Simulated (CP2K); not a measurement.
**A workflow on SiF4 (silicon tetrafluoride)**

Wanted: the energy (singlet SiF4, RPA@PBE/def2-SVP), then the energy (doublet [SiF4]+, RPA@PBE/def2-SVP), then the energy (singlet SiF4, RPA@PBE/def2-SVP), then the energy (doublet [SiF4]+, RPA@PBE/def2-SVP), then a single-point energy (singlet SiF4, RPA@PBE/def2-SVP), then a single-point energy (doublet [SiF4]+, RPA@PBE/def2-SVP) of F4Si. The setting varied is the rel cutoff. 

The results are computed with CP2K 2026.2.

6 further runs of the same task are left out: 3 that didn't finish, 3 set aside as unsound or not needed.

## Step 1: The system as given

The species is SiF4 (5 atoms), meant as a singlet with charge 0. SMILES: `F[Si](F)(F)F`. Geometry: relaxed at GFN2-xTB.

Bond lengths: F1–Si2 1.566 Å, Si2–F3 1.566 Å, Si2–F4 1.566 Å, Si2–F5 1.566 Å. Angles: F1–Si2–F3 109.3°, F1–Si2–F4 109.5°, F1–Si2–F5 109.6°, F3–Si2–F4 109.5°, F3–Si2–F5 109.6°, F4–Si2–F5 109.3°.

## Step 2: The energy at RPA@PBE/def2-SVP (density fitting, minimax 1, quadrature points 10) (run 1)

Input file gas.inp:

```
&FORCE_EVAL
  METHOD QUICKSTEP
  &DFT
    BASIS_SET_FILE_NAME ./def2_svp.basis
    POTENTIAL_FILE_NAME POTENTIAL
    AUTO_BASIS RI_AUX MEDIUM
    SORT_BASIS EXP
    &QS
      METHOD GAPW
      EPS_DEFAULT 1.0E-10
    &END QS
    &MGRID
      CUTOFF 280
      REL_CUTOFF 40
      NGRIDS 4
    &END MGRID
    &POISSON
      PERIODIC NONE
      POISSON_SOLVER MULTIPOLE
    &END POISSON
    &SCF
      SCF_GUESS ATOMIC
      EPS_SCF 1.0E-06
      MAX_SCF 40
      &OT
        MINIMIZER CG
        PRECONDITIONER FULL_ALL
      &END OT
      &OUTER_SCF
        EPS_SCF 1.0E-06
        MAX_SCF 10
      &END OUTER_SCF
    &END SCF
    &XC
      &XC_FUNCTIONAL PBE
      &END XC_FUNCTIONAL
      &WF_CORRELATION
        &RI_RPA
          QUADRATURE_POINTS 10
          MINIMAX_QUADRATURE T
          &HF
            FRACTION 1
            &SCREENING
              EPS_SCHWARZ 1.0E-09
            &END SCREENING
            &MEMORY
              MAX_MEMORY 1750
            &END MEMORY
          &END HF
        &END RI_RPA
        MEMORY 1500
        &INTEGRALS
          ERI_METHOD OS
        &END INTEGRALS
        &LOW_SCALING
        &END LOW_SCALING
      &END WF_CORRELATION
    &END XC
    &PRINT
      &MOMENTS
        PERIODIC F
        REFERENCE COM
        MAX_MOMENT 1
      &END MOMENTS
      &MO_CUBES
        NLUMO 5
        NHOMO -1
        WRITE_CUBE F
      &END MO_CUBES
      &HIRSHFELD OFF
      &END HIRSHFELD
    &END PRINT
  &END DFT
  &SUBSYS
    &CELL
      ABC 9.4 9.1 9.5
      PERIODIC NONE
    &END CELL
    &COORD
      F      4.674350     3.669235     5.988070
      Si     4.532850     4.461855     4.645040
      F      3.482410     5.608395     4.829680
      F      4.055550     3.491605     3.511930
      F      5.917590     5.077875     4.251130
    &END COORD
    &KIND F
      BASIS_SET def2-SVP
      POTENTIAL ALL
    &END KIND
    &KIND Si
      BASIS_SET def2-SVP
      POTENTIAL ALL
    &END KIND
  &END SUBSYS
&END FORCE_EVAL

&GLOBAL
  PROJECT gas
  RUN_TYPE ENERGY
  PRINT_LEVEL MEDIUM
&END GLOBAL
```

The run is started by

```bash
$ OMP_NUM_THREADS=2 cp2k.psmp gas.inp > gas.out
```

The log of the run:

```text
CP2K| version string:                                       CP2K version 2026.2
[...]
 GLOBAL| Method name                                                        CP2K
[...]
 GLOBAL| Run type                                                         ENERGY
[...]
 DFT| Spin restricted Kohn-Sham (RKS) calculation                            RKS
 DFT| Multiplicity                                                             1
[...]
 DFT| Charge                                                                   0
[...]
 FUNCTIONAL| PBE:
 QS| Method:                                                                GAPW
[...]
 QS| Density cutoff [a.u.]:                                                140.0
[...]
 QS| Relative density cutoff [a.u.]:                                        20.0
[...]
                             - Atoms:                                          5
[...]
                             - Spherical basis functions:                     74
[...]
 Number of electrons:                                                         50
[...]
     1 OT CG       0.15E+00    0.5     0.32160556      -669.0352498590 -6.69E+02
[...]
    36 OT CG       0.25E+00    0.4     0.00000073      -688.1742512315 -3.10E-10
  *** SCF run converged in    36 steps ***
[...]
  Overlap energy of the core charge distribution:               0.00000029035103
  Self energy of the core charge distribution:               -543.91396598392032
  Core Hamiltonian energy:                                   -179.85917618266365
  Hartree energy:                                              64.99553799167644
  Exchange-correlation energy:                                -17.74865666224963
[...]
                     Mulliken Population Analysis
 #  Atom  Element  Kind  Atomic population                           Net charge
       1     F        1          9.252979                             -0.252979
       2     Si       2         12.987800                              1.012200
       3     F        1          9.253040                             -0.253040
       4     F        1          9.253250                             -0.253250
       5     F        1          9.252931                             -0.252931
 # Total charge                             50.000000                 -0.000000
[...]
  Dipole moment [Debye]
    X=  0.3953993E-02 Y=  0.1138795E-02 Z= -0.6233924E-03  Total=      0.0041617
[...]
 HOMO - LUMO gap [eV] :    9.920040
[...]
 ENERGY| Total FORCE_EVAL ( QS ) energy [hartree]           -687.655403490994900
[...]
```

Run time: 34 s. Hardware: 2 threads of AMD EPYC 9R14 (Zen 4), shared host; peak memory 0.78 GiB.

## Step 3: The doublet cation: a single-point energy at RPA@PBE/def2-SVP (density fitting, minimax 1, quadrature points 10) (run 2)

Input file calc.inp:

```
&GLOBAL
 PROJECT_NAME calc
 RUN_TYPE ENERGY
 PRINT_LEVEL MEDIUM
&END

&FORCE_EVAL
 METHOD QS
 &DFT
  BASIS_SET_FILE_NAME ./def2_svp.basis
  POTENTIAL_FILE_NAME POTENTIAL
  AUTO_BASIS RI_AUX MEDIUM
  SORT_BASIS EXP
  CHARGE 1
  MULTIPLICITY 2
  LSD T
  &QS
   METHOD GAPW
   EPS_DEFAULT 1.0E-10
  &END
  ! plane-wave cutoff in Ry
  &MGRID
   CUTOFF 280
   REL_CUTOFF 40
   NGRIDS 4
  &END
  &POISSON
   PERIODIC NONE
   POISSON_SOLVER MULTIPOLE
  &END
  ! SCF settings
  &SCF
   SCF_GUESS ATOMIC
   EPS_SCF 1.0E-06
   MAX_SCF 50
   &OT
    MINIMIZER CG
    PRECONDITIONER FULL_SINGLE_INVERSE
   &END
   &OUTER_SCF
    EPS_SCF 1.0E-06
    MAX_SCF 8
   &END
  &END
  &XC
   &XC_FUNCTIONAL PBE
   &END
   ! correlation from orbitals
   &WF_CORRELATION
    &RI_RPA
     QUADRATURE_POINTS 10
     MINIMAX_QUADRATURE T
     &HF
      FRACTION 1
      &SCREENING
       EPS_SCHWARZ 1.0E-09
      &END
      &MEMORY
       MAX_MEMORY 1750
      &END
     &END
    &END
    MEMORY 1500
    &INTEGRALS
     ERI_METHOD OS
    &END
    &LOW_SCALING
    &END
   &END
  &END
  ! extra output
  &PRINT
   &MOMENTS
    PERIODIC F
    REFERENCE COM
    MAX_MOMENT 1
   &END
   &MO_CUBES
    NLUMO 1
    NHOMO -1
    WRITE_CUBE F
   &END
   &HIRSHFELD OFF
   &END
  &END
 &END
 &SUBSYS
  ! box in angstrom
  &CELL
   ABC 9.4 9.1 9.5
   PERIODIC NONE
  &END
  &COORD
   F      4.674350     3.669235     5.988070
   Si     4.532850     4.461855     4.645040
   F      3.482410     5.608395     4.829680
   F      4.055550     3.491605     3.511930
   F      5.917590     5.077875     4.251130
  &END
  &KIND F
   BASIS_SET def2-SVP
   POTENTIAL ALL
  &END
  &KIND Si
   BASIS_SET def2-SVP
   POTENTIAL ALL
  &END
 &END
&END
```

The run is started by

```bash
$ OMP_NUM_THREADS=2 cp2k.psmp -i calc.inp > calc.out 2>&1
```

The log of the run:

```text
CP2K| version string:                                       CP2K version 2026.2
 CP2K| Input file name                                                  calc.inp

[... 572 lines left out ...]
  Decoupling Energy:                                               0.0987111180
[... 336 lines left out ...]
  Decoupling Energy:                                               0.0986982490
[... 338 lines left out ...]
  Decoupling Energy:                                               0.0986930702
[... 349 lines left out ...]
  outer SCF iter =    6 RMS gradient =   0.13E-03 energy =       -687.6525824486
[... 346 lines left out ...]
  Decoupling Energy:                                               0.0986926078
[... 349 lines left out ...]
  Total energy:                                              -687.65259840899444
[... 1 line left out ...]
  outer SCF iter =    9 RMS gradient =   0.27E-04 energy =       -687.6525984090
  outer SCF loop FAILED to converge after    9 iterations or  891 steps

 *******************************************************************************
 *   ___                                                                       *
 *  /   \                                                                      *
 * [ABORT]                                                                     *
 *  \___/     SCF run NOT converged. To continue the calculation regardless,   *
 *    |             please set the keyword IGNORE_CONVERGENCE_FAILURE.         *
 *  O/|                                                                        *
 * /| |                                                                        *
 * / \                                                            qs_scf.F:702 *
 *******************************************************************************

 ===== Routine Calling Stack =====

            3 scf_env_do_scf
            2 qs_energies
            1 CP2K
```

Run time: 8.3 min. Hardware: 2 threads of AMD EPYC 9R14 (Zen 4), shared host; peak memory 0.65 GiB.

The run stopped without converging.

## Step 4: The energy at RPA@PBE/def2-SVP (density fitting, minimax 1, quadrature points 10) (run 3)

Input file qs.inp:

```
&GLOBAL
    PROJECT_NAME qs
    RUN_TYPE ENERGY
    PRINT_LEVEL MEDIUM
&END
&FORCE_EVAL
    METHOD QUICKSTEP
    &DFT
        BASIS_SET_FILE_NAME ./def2_svp.basis
        POTENTIAL_FILE_NAME POTENTIAL
        AUTO_BASIS RI_AUX MEDIUM
        SORT_BASIS EXP
        CHARGE 0
        MULTIPLICITY 1
        # Quickstep
        &QS
            METHOD GAPW
            EPS_DEFAULT 1.0E-10
        &END
        &MGRID
            CUTOFF 280
            REL_CUTOFF 60
            NGRIDS 4
        &END
        &POISSON
            PERIODIC NONE
            POISSON_SOLVER MULTIPOLE
        &END
        &SCF
            SCF_GUESS ATOMIC
            EPS_SCF 1.0E-06
            MAX_SCF 40
            &OT ON
                MINIMIZER CG
                PRECONDITIONER FULL_ALL
            &END
            &OUTER_SCF
                EPS_SCF 1.0E-06
                MAX_SCF 10
            &END
        &END
        # functional
        &XC
            &XC_FUNCTIONAL PBE
            &END
            # correlation from orbitals
            &WF_CORRELATION
                &RI_RPA
                    QUADRATURE_POINTS 10
                    MINIMAX_QUADRATURE T
                    # exact exchange
                    &HF
                        FRACTION 1
                        &SCREENING
                            EPS_SCHWARZ 1.0E-09
                            SCREEN_ON_INITIAL_P F
                        &END
                        &INTERACTION_POTENTIAL
                            POTENTIAL_TYPE COULOMB
                        &END
                        &MEMORY
                            MAX_MEMORY 1750
                        &END
                    &END
                &END
                MEMORY 1500
                &INTEGRALS
                    ERI_METHOD OS
                &END
                &LOW_SCALING
                &END
            &END
        &END
        # extra output
        &PRINT
            &MOMENTS
                PERIODIC F
                REFERENCE COM
                MAX_MOMENT 1
            &END
            &MO_CUBES
                NLUMO 5
                NHOMO -1
                WRITE_CUBE F
            &END
            &HIRSHFELD OFF
            &END
        &END
    &END
    # atoms, cell and kinds
    &SUBSYS
        &CELL
            ABC [angstrom] 9.4 9.1 9.5
            PERIODIC NONE
        &END
        &COORD
            F      4.674350     3.669235     5.988070
            Si     4.532850     4.461855     4.645040
            F      3.482410     5.608395     4.829680
            F      4.055550     3.491605     3.511930
            F      5.917590     5.077875     4.251130
        &END
        &KIND F
            BASIS_SET def2-SVP
            POTENTIAL ALL
        &END
        &KIND Si
            BASIS_SET def2-SVP
            POTENTIAL ALL
        &END
    &END
&END
```

The run is started by

```bash
$ OMP_NUM_THREADS=2 cp2k.psmp -i qs.inp > qs.out 2>&1
```

The log of the run:

```text
CP2K| version string:                                       CP2K version 2026.2
[...]
 GLOBAL| Method name                                                        CP2K
[...]
 GLOBAL| Run type                                                         ENERGY
[...]
 DFT| Spin restricted Kohn-Sham (RKS) calculation                            RKS
 DFT| Multiplicity                                                             1
[...]
 DFT| Charge                                                                   0
[...]
 FUNCTIONAL| PBE:
 QS| Method:                                                                GAPW
[...]
 QS| Density cutoff [a.u.]:                                                140.0
[...]
 QS| Relative density cutoff [a.u.]:                                        30.0
[...]
                             - Atoms:                                          5
[...]
                             - Spherical basis functions:                     74
[...]
 Number of electrons:                                                         50
[...]
     1 OT CG       0.15E+00    0.5     0.32160556      -669.0352429234 -6.69E+02
[...]
    36 OT CG       0.25E+00    0.4     0.00000074      -688.1742467553 -3.13E-10
  *** SCF run converged in    36 steps ***
[...]
  Overlap energy of the core charge distribution:               0.00000029035103
  Self energy of the core charge distribution:               -543.91396598392032
  Core Hamiltonian energy:                                   -179.85915967687947
  Hartree energy:                                              64.99552861009248
  Exchange-correlation energy:                                -17.74865447523282
[...]
                     Mulliken Population Analysis
 #  Atom  Element  Kind  Atomic population                           Net charge
       1     F        1          9.252970                             -0.252970
       2     Si       2         12.987816                              1.012184
       3     F        1          9.253035                             -0.253035
       4     F        1          9.253249                             -0.253249
       5     F        1          9.252929                             -0.252929
 # Total charge                             50.000000                 -0.000000
[...]
  Dipole moment [Debye]
    X=  0.3948109E-02 Y=  0.1142190E-02 Z= -0.6253251E-03  Total=      0.0041573
[...]
 HOMO - LUMO gap [eV] :    9.920012
[...]
 ENERGY| Total FORCE_EVAL ( QS ) energy [hartree]           -687.655399241883288
[...]
```

It took 35 s on 2 threads of AMD EPYC 9R14 (Zen 4), shared host; peak memory 0.78 GiB.

Runs 4 to 5 aren't shown in full; the table further down has their settings and results.

## Step 5: The doublet cation: the energy at RPA@PBE/def2-SVP (density fitting, minimax 1, quadrature points 10) (run 6)

Input file gas.inp:

```
&GLOBAL
   PROJECT_NAME gas
   RUN_TYPE ENERGY
   PRINT_LEVEL MEDIUM
&END GLOBAL
&FORCE_EVAL
   METHOD QUICKSTEP
   &DFT
      BASIS_SET_FILE_NAME ./def2_svp.basis
      POTENTIAL_FILE_NAME POTENTIAL
      AUTO_BASIS RI_AUX MEDIUM
      SORT_BASIS EXP
      CHARGE 1
      MULTIPLICITY 2
      UKS T
      &QS
         METHOD GAPW
         EPS_DEFAULT 1.0E-10
      &END QS
      &MGRID
         CUTOFF 280
         REL_CUTOFF 80
         NGRIDS 4
      &END MGRID
      &POISSON
         PERIODIC NONE
         POISSON_SOLVER MULTIPOLE
      &END POISSON
      &SCF
         SCF_GUESS ATOMIC
         EPS_SCF 1.0E-06
         MAX_SCF 50
         &OT ON
            MINIMIZER CG
            PRECONDITIONER FULL_SINGLE_INVERSE
         &END OT
         &OUTER_SCF
            EPS_SCF 1.0E-06
            MAX_SCF 8
         &END OUTER_SCF
      &END SCF
      &XC
         &XC_FUNCTIONAL PBE
         &END XC_FUNCTIONAL
         &WF_CORRELATION
            &RI_RPA
               QUADRATURE_POINTS 10
               MINIMAX_QUADRATURE T
               &HF
                  FRACTION 1
                  &SCREENING
                     EPS_SCHWARZ 1.0E-09
                     SCREEN_ON_INITIAL_P F
                  &END SCREENING
                  &INTERACTION_POTENTIAL
                     POTENTIAL_TYPE COULOMB
                  &END INTERACTION_POTENTIAL
                  &MEMORY
                     MAX_MEMORY 1750
                  &END MEMORY
               &END HF
            &END RI_RPA
            MEMORY 1500
            &INTEGRALS
               ERI_METHOD OS
            &END INTEGRALS
            &LOW_SCALING
            &END LOW_SCALING
         &END WF_CORRELATION
      &END XC
      &PRINT
         &MOMENTS
            PERIODIC F
            REFERENCE COM
            MAX_MOMENT 1
         &END MOMENTS
         &MO_CUBES
            NLUMO 1
            NHOMO -1
            WRITE_CUBE F
         &END MO_CUBES
         &HIRSHFELD OFF
         &END HIRSHFELD
      &END PRINT
   &END DFT
   &SUBSYS
      &CELL
         ABC [angstrom] 9.4 9.1 9.5
         PERIODIC NONE
      &END CELL
      &COORD
         F      4.674350     3.669235     5.988070
         Si     4.532850     4.461855     4.645040
         F      3.482410     5.608395     4.829680
         F      4.055550     3.491605     3.511930
         F      5.917590     5.077875     4.251130
      &END COORD
      &KIND F
         BASIS_SET def2-SVP
         POTENTIAL ALL
      &END KIND
      &KIND Si
         BASIS_SET def2-SVP
         POTENTIAL ALL
      &END KIND
   &END SUBSYS
&END FORCE_EVAL
```

The run is started by

```bash
$ OMP_NUM_THREADS=2 cp2k.psmp gas.inp > gas.out
```

The log of the run:

```text
CP2K| version string:                                       CP2K version 2026.2
 CP2K| Input file name                                                   gas.inp

[... 572 lines left out ...]
  Decoupling Energy:                                               0.0987111059
[... 336 lines left out ...]
  Decoupling Energy:                                               0.0987003910
[... 338 lines left out ...]
  Decoupling Energy:                                               0.0986949550
[... 349 lines left out ...]
  outer SCF iter =    6 RMS gradient =   0.26E-03 energy =       -687.6525854315
[... 346 lines left out ...]
  Decoupling Energy:                                               0.0986925794
[... 349 lines left out ...]
  Total energy:                                              -687.65259446346147
[... 1 line left out ...]
  outer SCF iter =    9 RMS gradient =   0.29E-04 energy =       -687.6525944635
  outer SCF loop FAILED to converge after    9 iterations or  891 steps

 *******************************************************************************
 *   ___                                                                       *
 *  /   \                                                                      *
 * [ABORT]                                                                     *
 *  \___/     SCF run NOT converged. To continue the calculation regardless,   *
 *    |             please set the keyword IGNORE_CONVERGENCE_FAILURE.         *
 *  O/|                                                                        *
 * /| |                                                                        *
 * / \                                                            qs_scf.F:702 *
 *******************************************************************************

 ===== Routine Calling Stack =====

            3 scf_env_do_scf
            2 qs_energies
            1 CP2K
```

Run time: 8.5 min. Hardware: 2 threads of AMD EPYC 9R14 (Zen 4), shared host; peak memory 0.65 GiB.

No converged result was reached.

## Step 6: Overview of the runs

```csv
run,rel cutoff,iteration cap,partner,energy (Eh),wall time
1,40,40,base,-687.655403,34 s
2,40,50,cation,not converged,8.3 min
3,60,40,base,-687.655399,35 s
4,60,50,cation,not converged,8.3 min
5,80,40,base,-687.655399,35 s
6,80,50,cation,not converged,8.5 min
```

## Step 7: What came out

| quantity | value |
| --- | --- |
| run 5, RPA@PBE/def2-SVP: total energy | -687.65540 Eh |
| run 5, RPA@PBE/def2-SVP: dipole moment (of the density that the program reports) | 0.00 D |
| run 5, RPA@PBE/def2-SVP: HOMO energy (PBE Kohn–Sham orbitals) | -10.22 eV |
| run 5, RPA@PBE/def2-SVP: LUMO energy (PBE Kohn–Sham orbitals) | -0.30 eV |
| run 5, RPA@PBE/def2-SVP: HOMO–LUMO gap (PBE Kohn–Sham orbitals) | 9.92 eV |
| run 5, RPA@PBE/def2-SVP: RPA correlation energy | -1172.2 mEh |

The total energy agrees within 0.001 eV over the runs. All runs together took 27 min, the longest 8.5 min. 3 of the 6 runs did not end normally.
